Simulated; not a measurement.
# Ba4As: one candidate of a structure search

Aim: relax a trial structure of Ba4As and see where it ends.

Program: an electronic-structure code. Level of theory: DFT PBE, scalar-relativistic, plane waves, PAW. These are calculated values, not measurements.

## Step 1: The starting structure

The structure is cubic, space group I-43m (No. 217). The conventional cell has a = 7.622 Å, b = 7.622 Å, c = 7.622 Å, α = 90.00°, β = 90.00°, γ = 90.00°. Around Ba (site symmetry 3m) lie 1 As at 2.27 Å. As (site symmetry -43m) is surrounded by 4 Ba at 2.27 Å.

Coordinates:

```xyz
5
Lattice="-3.8108 3.8108 3.8108 3.8108 -3.8108 3.8108 3.8108 3.8108 -3.8108" Properties=species:S:1:pos:R:3 pbc="T T T"
Ba    1.3109    1.3109    1.3109
Ba   -2.4999    2.4999    2.4999
Ba    2.4999    2.4999   -2.4999
Ba    2.4999   -2.4999    2.4999
As    0.0000    0.0000    0.0000
```

A structure generator made this guess: species swapped into a database cell of SiF4 (I-43m, No. 217), with As on the Si sites and Ba on the F sites. Lengths come from tabulated atomic sizes and are only a guess.

## Step 2: Probe: one point on a coarse mesh

input.yaml reads:

```yaml
crystal:
  lattice:
    - [-3.8107527, 3.8107527, 3.8107527]
    - [3.8107527, -3.8107527, 3.8107527]
    - [3.8107527, 3.8107527, -3.8107527]
  atoms:
    - { symbol: Ba, position: [0.34400001, 0.34400001, 0.34400001] }
    - { symbol: Ba, position: [0.65599999, 0.0, 0.0] }
    - { symbol: Ba, position: [0.0, 0.0, 0.65599999] }
    - { symbol: Ba, position: [0.0, 0.65599999, 0.0] }
    - { symbol: As, position: [0.0, 0.0, 0.0] }
basis:
  ecutwfc: 420
kpoints:
  mp_grid: { grid: [4, 4, 4] }
hamiltonian:
  xc: pbe
scf:
  occupations: { method: gaussian, width: 0.1 }
  lower_state_search: "off"
output:
  forces: true
  stress: true
  eigenvalues: true
```

The run is started by

```bash
> dft run input.yaml --threads 1 --pin off --max-ram 2048MiB --backend cpu --events-out ev --progress --plain --runs-dir out
```

Log (excerpt; [...] marks lines left out):

```text
[...]
SCF converged after 8 iterations
Free energy (F): -28643.501706 eV
[...]
E sigma→0 (E₀):  -28643.485642 eV
Entropy (-TS):   -0.032129 eV (-6.426 meV/atom)
Fermi energy:    7.828449 eV
[...]
--- Forces (eV/Å), atoms counted from 1 ---
  atom   1  Ba     6.81053581     6.81053581     6.81053581
  atom   2  Ba     6.81053581    -6.81053581    -6.81053581
  atom   3  Ba    -6.81053581    -6.81053581     6.81053581
  atom   4  Ba    -6.81053581     6.81053581    -6.81053581
  atom   5  As    -0.00000000    -0.00000000    -0.00000000
[...]
--- Stress (GPa, compression-positive) ---
       25.833905       0.000000       0.000000
       -0.000000      25.833905       0.000000
        0.000000       0.000000      25.833905
  P = ⅓ Tr σ = 25.8339 GPa (258.339 kbar)
--- Band table (eV; the first three rows and the last of 8) ---
[...]
```

It took 5.4 s on 1 thread of Arm Neoverse V2, shared host; peak memory 0.39 GiB.

The probe gives pressure 25.8 GPa, largest force 11.80 eV/Å, gap on this mesh none (metal). A cheap, loose relaxation comes first.

## Step 3: A loose first relaxation

input.yaml: that of step 2 with these lines changed.

```diff
@@ -24 +24,6 @@
   eigenvalues: true
+relax:
+  adjacent_minimum: "off"
+  f_tol: 0.04
+  max_steps: 70
+  cell: { stress_tol: 0.4 }
```

The run is started by

```bash
> dft run input.yaml --threads 1 --pin off --max-ram 2048MiB --backend cpu --events-out ev --progress --plain --runs-dir out
```

Log:

```text
Warning: RAYON_NUM_THREADS=1 ignored (pool sized by the plan → 1); use --threads N
Engine: dft, aarch64-unknown-linux-gnu
Pseudopotentials: kind: paw
Pseudopotential: Ba, paw, valence charge 10, recommended cutoff 420 eV (normal), Ba.paw
Pseudopotential: As, paw, valence charge 15, recommended cutoff 420 eV (normal), As.paw
Functional definition: PBE
  parameter kappa = 0.804
  parameter beta = 0.06672455060314922
  exchange = pbe_x(kappa = kappa, mu = beta*pi^2/3)
  correlation = pbe_c(beta = beta)
Crystal: 5 atoms, lattice volume = 221.357 Å³
Basis set: ecut = 420 eV, 4321 PW (Γ), exchange–correlation on 90×90×90 points (8 copies of the dense FFT grid, shifted against one another)
Bands: 33, of which v1, the nominal top of the filled ones, is band 28 counted from 1 (27 counted from 0)
Symmetry: 24 space group operations
Space group: I-43m (ITA 217), of the structure as read, at distance tolerance 6.0e-5 Å
k-points: 8 of 64 (time reversal used)
Non-local potential: Ba, projectors of the file, l = 0: 3, l = 1: 2, l = 2: 2, l = 3: 2
Non-local potential: As, projectors of the file, l = 0: 2, l = 1: 2, l = 2: 3, l = 3: 1
PAW form: soft (Blöchl's): semilocal exchange-correlation on the pseudo side does not see the compensation charge
PAW one-centre angular grid: Ba, 194 points (default); XC on 64 Gauss nodes
PAW one-centre angular grid: As, 590 points (default); XC on 64 Gauss nodes
Initial density: superposition of atomic densities (neutral atoms: chi_scale 0, normalization atom), corrected by the library's trained network
Initial wavefunctions: pseudopotential atomic-orbital guess
Functional: x = pbe(κ = 0.804, μ = 0.2195149727645171), c = pbe(β = 0.06672455060314922)
SCF iter   1: F=—  HF=-28643.502707 eV  |F-HF|=—  |Δ(HF+E_count)|=         —  Δρ=4.11e-3  dr2=4.69e-2  ethr=1.77e-3  ⟨swp⟩=8.9  Hψ=1433  notcnv=0
preconditioner: auto → Kerker (q_TF=auto, 2.163 Å⁻¹)  [metal: Δε(μ)=0.102 eV  Ē_g=3.455 eV  σ=0.100 eV  W_gap=0.48  n_scr=42 (ndim 8)  ℏωp=9.0 eV  f_vac=0.000  D(μ)=6.35/eV (n_scr^D=42)]
SCF iter   2: F=—  HF=-28643.502016 eV  |F-HF|=—  |Δ(HF+E_count)|=   6.90e-4  Δρ=2.19e-3  dr2=1.58e-2  ethr=8.52e-5  ⟨swp⟩=2.0  Hψ=519  notcnv=0  defer=3
SCF iter   3: F=—  HF=-28643.502848 eV  |F-HF|=—  |Δ(HF+E_count)|=   8.32e-4  Δρ=6.65e-4  dr2=2.13e-3  ethr=2.86e-5  ⟨swp⟩=2.0  Hψ=473  notcnv=0  defer=3
SCF iter   4: F=—  HF=-28643.501896 eV  |F-HF|=—  |Δ(HF+E_count)|=   9.52e-4  Δρ=3.42e-4  dr2=8.20e-4  ethr=3.88e-6  ⟨swp⟩=2.0  Hψ=456  notcnv=0  defer=3
SCF iter   5: F=—  HF=-28643.501788 eV  |F-HF|=—  |Δ(HF+E_count)|=   1.08e-4  Δρ=1.29e-4  dr2=7.17e-5  ethr=1.49e-6  ⟨swp⟩=2.0  Hψ=295  notcnv=0  defer=3
SCF iter   6: F=—  HF=-28643.501705 eV  |F-HF|=—  |Δ(HF+E_count)|=   8.33e-5  Δρ=4.06e-5  dr2=4.91e-6  ethr=1.30e-7  ⟨swp⟩=2.4  Hψ=468  notcnv=0  defer=3
SCF iter   7: F=—  HF=-28643.501706 eV  |F-HF|=—  |Δ(HF+E_count)|=   1.38e-6  Δρ=7.02e-6  dr2=1.04e-7  ethr=8.92e-9  ⟨swp⟩=2.9  Hψ=462  notcnv=0  defer=3
SCF iter   8: F=-28643.501706 eV  HF=-28643.501706 eV  |F-HF|=1.53e-9  |Δ(HF+E_count)|=   6.70e-8  Δρ=1.22e-6  dr2=4.52e-9  ethr=1.82e-10  ⟨swp⟩=11.0  Hψ=1469  notcnv=0
SCF 1 converged in 8 iterations: F = -28643.501706 eV  dr2 = 4.52e-9
relax step   1: F+E_penalty+E_count = -28643.50170599 eV  Δ(F+E_penalty+E_count) = +0.000e0 eV  max|allowed force component| = 6.811e0 eV/Å  Δτ_max = 0.0000 Å  P = +25.834 GPa  Ω = 221.357 Å³  (8 SCF iters, dr2 threshold 1.00e-7 eV, accepted)
Crystal: 5 atoms, lattice volume = 232.010 Å³
Basis set: ecut = 420 eV, 4537 PW (Γ), exchange–correlation on 90×90×90 points (8 copies of the dense FFT grid, shifted against one another)
Initial density: handed on by an earlier stage of this run
Initial wavefunctions: those handed on with the density
iter 1 solved again at ethr=1.67e-3 eV; its pass at ethr=3.10e-3 eV (dr2=9.20e-1 eV) is discarded
SCF iter   1: F=—  HF=-28651.569994 eV  |F-HF|=—  |Δ(HF+E_count)|=         —  Δρ=1.22e-2  dr2=9.30e-1  ethr=1.67e-3  ⟨swp⟩=1.0  Hψ=1506  notcnv=0
preconditioner: auto → Kerker (q_TF=auto, 2.146 Å⁻¹)  [metal: Δε(μ)=0.071 eV  Ē_g=10.491 eV  σ=0.100 eV  W_gap=0.36  n_scr=42 (ndim 8)  ℏωp=14.4 eV  f_vac=0.000  D(μ)=6.72/eV (n_scr^D=42)]
SCF iter   2: F=—  HF=-28651.392008 eV  |F-HF|=—  |Δ(HF+E_count)|=   1.78e-1  Δρ=6.00e-3  dr2=2.73e-1  ethr=1.67e-3  ⟨swp⟩=2.1  Hψ=358  notcnv=0
SCF iter   3: F=—  HF=-28651.328150 eV  |F-HF|=—  |Δ(HF+E_count)|=   6.39e-2  Δρ=2.05e-3  dr2=4.19e-2  ethr=4.96e-4  ⟨swp⟩=2.0  Hψ=580  notcnv=0  defer=6
SCF iter   4: F=—  HF=-28651.314033 eV  |F-HF|=—  |Δ(HF+E_count)|=   1.41e-2  Δρ=1.24e-3  dr2=9.10e-3  ethr=7.62e-5  ⟨swp⟩=2.0  Hψ=499  notcnv=0  defer=7
SCF iter   5: F=—  HF=-28651.311408 eV  |F-HF|=—  |Δ(HF+E_count)|=   2.63e-3  Δρ=3.26e-4  dr2=3.91e-4  ethr=1.66e-5  ⟨swp⟩=2.2  Hψ=342  notcnv=0  defer=7
SCF iter   6: F=—  HF=-28651.311255 eV  |F-HF|=—  |Δ(HF+E_count)|=   1.53e-4  Δρ=7.40e-5  dr2=2.65e-5  ethr=7.11e-7  ⟨swp⟩=2.0  Hψ=483  notcnv=0  defer=9
SCF iter   7: F=—  HF=-28651.311254 eV  |F-HF|=—  |Δ(HF+E_count)|=   8.62e-7  Δρ=2.58e-5  dr2=2.49e-6  ethr=4.81e-8  ⟨swp⟩=2.0  Hψ=456  notcnv=0  defer=9
SCF iter   8: F=-28651.311255 eV  HF=-28651.311255 eV  |F-HF|=1.48e-8  |Δ(HF+E_count)|=   1.03e-6  Δρ=5.27e-6  dr2=6.31e-8  ethr=9.09e-10  ⟨swp⟩=13.1  Hψ=1635  notcnv=0
SCF 2 converged in 8 iterations: F = -28651.311255 eV  dr2 = 6.31e-8
relax step   2: F+E_penalty+E_count = -28651.31125538 eV  Δ(F+E_penalty+E_count) = -7.810e0 eV  max|allowed force component| = 3.200e0 eV/Å  Δτ_max = 0.1950 Å  P = +12.822 GPa  Ω = 232.010 Å³  energy of the carried Pulay correction = -4.033e-4 eV  (8 SCF iters, dr2 threshold 5.00e-7 eV, accepted)
Crystal: 5 atoms, lattice volume = 267.004 Å³
Basis set: ecut = 420 eV, 5233 PW (Γ), exchange–correlation on 90×90×90 points (8 copies of the dense FFT grid, shifted against one another)
iter 1 solved again at ethr=3.02e-4 eV; its pass at ethr=3.10e-3 eV (dr2=1.66e-1 eV) is discarded
SCF iter   1: F=—  HF=-28654.774613 eV  |F-HF|=—  |Δ(HF+E_count)|=         —  Δρ=5.63e-3  dr2=1.67e-1  ethr=3.02e-4  ⟨swp⟩=1.8  Hψ=1870  notcnv=0
preconditioner: auto → Resta (q_TF=auto, 2.097 Å⁻¹)  ε∞=11.1  [insulator: Δε(μ)=0.121 eV  Ē_g=2.370 eV  σ=0.100 eV  W_gap=0.59  n_scr=42 (ndim 8)  ℏωp=7.5 eV  f_vac=0.000  D(μ)=4.83/eV (n_scr^D=18)  ε∞_Penn≈11.1]
SCF iter   2: F=—  HF=-28654.743826 eV  |F-HF|=—  |Δ(HF+E_count)|=   3.08e-2  Δρ=2.99e-3  dr2=4.79e-2  ethr=3.02e-4  ⟨swp⟩=2.0  Hψ=381  notcnv=0
SCF iter   3: F=—  HF=-28654.735972 eV  |F-HF|=—  |Δ(HF+E_count)|=   7.85e-3  Δρ=7.87e-4  dr2=5.92e-3  ethr=8.70e-5  ⟨swp⟩=2.0  Hψ=482  notcnv=0
SCF iter   4: F=—  HF=-28654.733419 eV  |F-HF|=—  |Δ(HF+E_count)|=   2.55e-3  Δρ=4.55e-4  dr2=1.33e-3  ethr=1.08e-5  ⟨swp⟩=2.0  Hψ=490  notcnv=0  defer=1
SCF iter   5: F=—  HF=-28654.733102 eV  |F-HF|=—  |Δ(HF+E_count)|=   3.17e-4  Δρ=9.96e-5  dr2=4.63e-5  ethr=2.42e-6  ⟨swp⟩=2.1  Hψ=491  notcnv=0  defer=1
SCF iter   6: F=—  HF=-28654.733001 eV  |F-HF|=—  |Δ(HF+E_count)|=   1.01e-4  Δρ=3.78e-5  dr2=6.40e-6  ethr=8.42e-8  ⟨swp⟩=2.2  Hψ=497  notcnv=0  defer=1
SCF iter   7: F=-28654.733001 eV  HF=-28654.733001 eV  |F-HF|=1.53e-7  |Δ(HF+E_count)|=   4.17e-7  Δρ=8.48e-6  dr2=2.91e-7  ethr=9.09e-10  ⟨swp⟩=9.6  Hψ=1928  notcnv=0
SCF 3 converged in 7 iterations: F = -28654.733001 eV  dr2 = 2.91e-7
relax step   3: F+E_penalty+E_count = -28654.73300137 eV  Δ(F+E_penalty+E_count) = -3.422e0 eV  max|allowed force component| = 1.326e0 eV/Å  Δτ_max = 0.1055 Å  P = +4.460 GPa  Ω = 267.004 Å³  energy of the carried Pulay correction = -1.605e-3 eV  (7 SCF iters, dr2 threshold 5.00e-7 eV, accepted)
[... 13 lines left out ...]
relax step   4: F+E_penalty+E_count = -28655.98366913 eV  Δ(F+E_penalty+E_count) = -1.251e0 eV  max|allowed force component| = 3.796e-1 eV/Å  Δτ_max = 0.2000 Å  P = +0.933 GPa  Ω = 271.908 Å³  energy of the carried Pulay correction = -1.760e-3 eV  (8 SCF iters, dr2 threshold 5.00e-7 eV, accepted)
[... 12 lines left out ...]
relax step   5: F+E_penalty+E_count = -28656.26283026 eV  Δ(F+E_penalty+E_count) = -2.792e-1 eV  max|allowed force component| = 9.006e-2 eV/Å  Δτ_max = 0.2000 Å  P = +0.060 GPa  Ω = 258.879 Å³  energy of the carried Pulay correction = -1.341e-3 eV  (7 SCF iters, dr2 threshold 5.00e-7 eV, accepted)
[... 12 lines left out ...]
relax step   6: F+E_penalty+E_count = -28656.29928130 eV  Δ(F+E_penalty+E_count) = -3.645e-2 eV  max|allowed force component| = 4.386e-2 eV/Å  Δτ_max = 0.0865 Å  P = +0.147 GPa  Ω = 250.266 Å³  energy of the carried Pulay correction = -1.052e-3 eV  (7 SCF iters, dr2 threshold 5.00e-7 eV, accepted)
[... 12 lines left out ...]
relax step   7: F+E_penalty+E_count = -28656.30966885 eV  Δ(F+E_penalty+E_count) = -1.039e-2 eV  max|allowed force component| = 6.028e-3 eV/Å  Δτ_max = 0.1072 Å  P = -0.201 GPa  Ω = 249.907 Å³  energy of the carried Pulay correction = -1.040e-3 eV  (7 SCF iters, dr2 threshold 1.20e-7 eV, accepted)
Basis set: ecut = 420 eV, 4897 PW (Γ), exchange–correlation on 96×96×96 points (8 copies of the dense FFT grid, shifted against one another)
Initial wavefunctions: pseudopotential atomic-orbital guess (no wavefunctions were taken with the density)
iter 1 solved again at ethr=1.08e-7 eV; its pass at ethr=3.10e-3 eV (dr2=5.93e-5 eV) is discarded
SCF iter   1: F=—  HF=-28656.310588 eV  |F-HF|=—  |Δ(HF+E_count)|=         —  Δρ=4.51e-5  dr2=5.65e-7  ethr=1.08e-7  ⟨swp⟩=4.5  Hψ=2263  notcnv=0
preconditioner: auto → Kerker (q_TF=auto, 2.120 Å⁻¹)  [metal: Δε(μ)=0.061 eV  Ē_g=2.169 eV  σ=0.100 eV  W_gap=0.31  n_scr=42 (ndim 8)  ℏωp=7.8 eV  f_vac=0.000  D(μ)=5.60/eV (n_scr^D=42)]
SCF iter   2: F=—  HF=-28656.310533 eV  |F-HF|=—  |Δ(HF+E_count)|=   5.49e-5  Δρ=2.50e-5  dr2=3.03e-7  ethr=1.03e-9  ⟨swp⟩=2.4  Hψ=515  notcnv=0
SCF iter   3: F=—  HF=-28656.310538 eV  |F-HF|=—  |Δ(HF+E_count)|=   5.12e-6  Δρ=9.50e-6  dr2=6.61e-8  ethr=5.52e-10  ⟨swp⟩=2.0  Hψ=303  notcnv=0
SCF iter   4: F=—  HF=-28656.310539 eV  |F-HF|=—  |Δ(HF+E_count)|=   6.74e-7  Δρ=1.26e-6  dr2=1.19e-8  ethr=1.20e-10  ⟨swp⟩=2.0  Hψ=486  notcnv=0
SCF iter   5: F=-28656.310539 eV  HF=-28656.310539 eV  |F-HF|=7.82e-10  |Δ(HF+E_count)|=  4.04e-10  Δρ=4.47e-7  dr2=1.59e-9  ethr=5.82e-12  ⟨swp⟩=3.2  Hψ=1099  notcnv=0
SCF 8 converged in 5 iterations: F = -28656.310539 eV  dr2 = 1.59e-9
relax step   8: F+E_penalty+E_count = -28656.31053863 eV  Δ(F+E_penalty+E_count) = -8.698e-4 eV  max|allowed force component| = 6.025e-3 eV/Å  Δτ_max = 0.0000 Å  P = -0.199 GPa  Ω = 249.907 Å³  stress off target by 1.99e-1 GPa  SCF on the basis re-selected at this cell (its energy is not comparable with the rows above)  (5 SCF iters)
basis re-selected at this cell: Δ(F+E_penalty+E_count) = -8.698e-4 eV, ΔP = +0.002 GPa vs the last step (what re-selecting the basis moved, of the pressure what is left beyond the Pulay correction that the steps carried, after the strain that the cell walked since its last selection, with what the two solves' SCF thresholds leave and, on support functions, any second-order correction that the steps lacked; it is no measure of the basis error at this ecutwfc). The dense FFT grid was sized anew with the basis: this SCF ran on 48×48×48 points, the steps before it on 45×45×45, so part of this shift can come from that change (see relax.cell in the input reference). This SCF's stress stands 1.99e-1 GPa from its target on what of the cell is left free (relax.cell.stress_tol is 4.00e-1 GPa) and its largest allowed force component is 6.02e-3 eV/Å (relax.f_tol is 4.00e-2 eV/Å): within both
SCF converged after 5 iterations
Free energy (F): -28656.310539 eV
Harris-Foulkes:  -28656.310539 eV  (|F-HF|=7.82e-10)
Internal energy: -28656.282519 eV  (E = F + TS)
E sigma→0 (E₀):  -28656.296529 eV
Entropy (-TS):   -0.028020 eV (-5.604 meV/atom)
Fermi energy:    6.811740 eV
--- Per-component energies (eV) ---
  E_band       = -573.272374
  E_kinetic    = 773.239480
  E_local      = -4162.958433  (includes V_loc(G=0)·N_el)
  E_nonlocal   = -442.412452
  E_hartree    = 1894.282581
  E_xc         = -748.731831
  E_vxc        = -618.244317  (∫ρ·V_xc dr)
  E_paw        = -22738.754238  (= ΣΔE_a)
  E_vpaw       = 88.536633  (= ΣTr[D̂ρ^β])
  E_aug_tail   = 0.000001  (compensation charges beyond the density's cutoff)
  E_ewald      = -3230.947627
  E_smearing   = -0.028020  (= −TS)
  E_closure    = 0.000000  (closes the sum)
  Σ components = -28656.310539   (vs F -28656.310539, Δ=0.00e0)
--- Forces (eV/Å), atoms counted from 1 ---
  atom   1  Ba    -0.00602455    -0.00602455    -0.00602455
  atom   2  Ba    -0.00602455     0.00602455     0.00602455
  atom   3  Ba     0.00602455     0.00602455    -0.00602455
  atom   4  Ba     0.00602455    -0.00602455     0.00602455
  atom   5  As    -0.00000000    -0.00000000     0.00000000
  max |Σ_I F_I| component: 1.09e-17 eV/Å
--- Stress (GPa, compression-positive) ---
       -0.198956       0.000000       0.000000
       -0.000000      -0.198956      -0.000000
        0.000000      -0.000000      -0.198956
  P = ⅓ Tr σ = -0.1990 GPa (-1.990 kbar)
--- Band table (eV; the first three rows and the last of 8) ---
  k-point 0: bands = ["-27.8148", "-27.8148", "-27.8148", "-27.8097", "-27.8097", "-22.0975", "-21.9861", "-21.9861", "-21.9861", "-7.5733", "-7.5733", "-7.5733", "-7.5543", "-7.5543", "-7.5543", "-6.9720", "-6.9720", "-6.9720", "-6.8758", "-6.8758", "-6.8088", "-3.0532", "4.7293", "5.7590", "5.7590", "5.7590", "5.9074", "5.9074", "6.9827", "6.9827", "7.5580", "7.5580", "7.5580"]
  k-point 1: bands = ["-27.8148", "-27.8148", "-27.8147", "-27.8097", "-27.8097", "-22.0811", "-22.0022", "-21.9866", "-21.9864", "-7.5792", "-7.5682", "-7.5112", "-7.4916", "-7.4636", "-7.4450", "-7.0983", "-7.0664", "-6.9778", "-6.9529", "-6.9452", "-6.8537", "-2.8842", "4.7332", "5.2656", "5.3793", "5.5001", "6.2786", "6.4187", "7.1890", "7.4281", "7.5141", "7.7906", "8.1899"]
  k-point 2: bands = ["-27.8148", "-27.8147", "-27.8147", "-27.8097", "-27.8097", "-22.0417", "-22.0413", "-21.9872", "-21.9867", "-7.5948", "-7.5696", "-7.3523", "-7.3271", "-7.2983", "-7.2855", "-7.2200", "-7.2131", "-7.2042", "-7.1689", "-6.9091", "-6.9010", "-2.7093", "4.2664", "4.9306", "5.3929", "6.2003", "6.2418", "7.1397", "7.2945", "7.5548", "7.7290", "7.8470", "8.3104"]
  k-point 7: bands = ["-27.8147", "-27.8147", "-27.8147", "-27.8097", "-27.8097", "-22.0406", "-22.0406", "-22.0406", "-21.9340", "-7.7987", "-7.6749", "-7.6749", "-7.4619", "-7.4619", "-7.4619", "-6.9336", "-6.9336", "-6.9336", "-6.8763", "-6.8763", "-6.8763", "-2.4185", "4.1267", "4.1267", "4.1267", "6.5591", "6.5591", "6.5591", "7.5750", "7.5750", "7.6310", "7.6310", "7.6310"]
--- Relaxed structure (7 steps of the walk, 7 accepted, 1 SCFs on fresh bases) ---
  F+E_penalty+E_count = -28656.31053863 eV   max|allowed force component| = 6.025e-3 eV/Å   (the final SCF, on the basis selected at the relaxed cell)
  cell:  # Å, volume = 249.9072 Å³
    - [-3.968011452864574, 3.968011452864574, 3.968011452864574]
    - [3.968011452864574, -3.968011452864574, 3.968011452864574]
    - [3.968011452864574, 3.968011452864574, -3.968011452864574]
  atoms:
    - { symbol: Ba, position: [0.47948159753588493, 0.47948159753588493, 0.47948159753588493] }
    - { symbol: Ba, position: [0.520518402464115, -5.551115123125783e-17, 0.0] }
    - { symbol: Ba, position: [0.0, 0.0, 0.520518402464115] }
    - { symbol: Ba, position: [-5.551115123125783e-17, 0.520518402464115, 0.0] }
    - { symbol: As, position: [-1.274610586180274e-18, -9.104361329859063e-19, 6.788903053965006e-33] }
```

Wall time 50 s (1 thread of Arm Neoverse V2, shared host); peak memory 0.43 GiB.

The steps of the relaxation:

| step | E - E(step 1) (eV/cell) | largest force component (eV/Å) | pressure (GPa) | volume (Å³) |
| --- | --- | --- | --- | --- |
| 1 | 0.0000 | 6.8105 | 25.83 | 221.36 |
| 2 | -7.8095 | 3.1996 | 12.82 | 232.01 |
| 3 | -11.2313 | 1.3260 | 4.46 | 267.00 |
| 4 | -12.4820 | 0.3796 | 0.93 | 271.91 |
| 5 | -12.7611 | 0.0901 | 0.06 | 258.88 |
| 6 | -12.7976 | 0.0439 | 0.15 | 250.27 |
| 7 | -12.8080 | 0.0060 | -0.20 | 249.91 |
| 8 | -12.8088 | 0.0060 | -0.20 | 249.91 |

Step 1 is the start. Step 8 repeats the geometry before it on a plane-wave basis chosen anew for that cell, so its energy need not be comparable with the rows above.

Lengths and angles in the start's conventional setting:

|  | before | after | change |
| --- | --- | --- | --- |
| a (Å) | 7.622 | 7.936 | +4.1 % |
| b (Å) | 7.622 | 7.936 | +4.1 % |
| c (Å) | 7.622 | 7.936 | +4.1 % |
| volume (Å³/atom) | 44.27 | 49.98 | +12.9 % |
| shortest distance (Å) | 2.271 | 3.295 | +45.1 % |
| space group (0.01 Å) | I-43m | I-43m | same |

The run keeps the 24 symmetry operations of the start, so it could not have lowered the symmetry.

(Continued in part 2 of 2.)
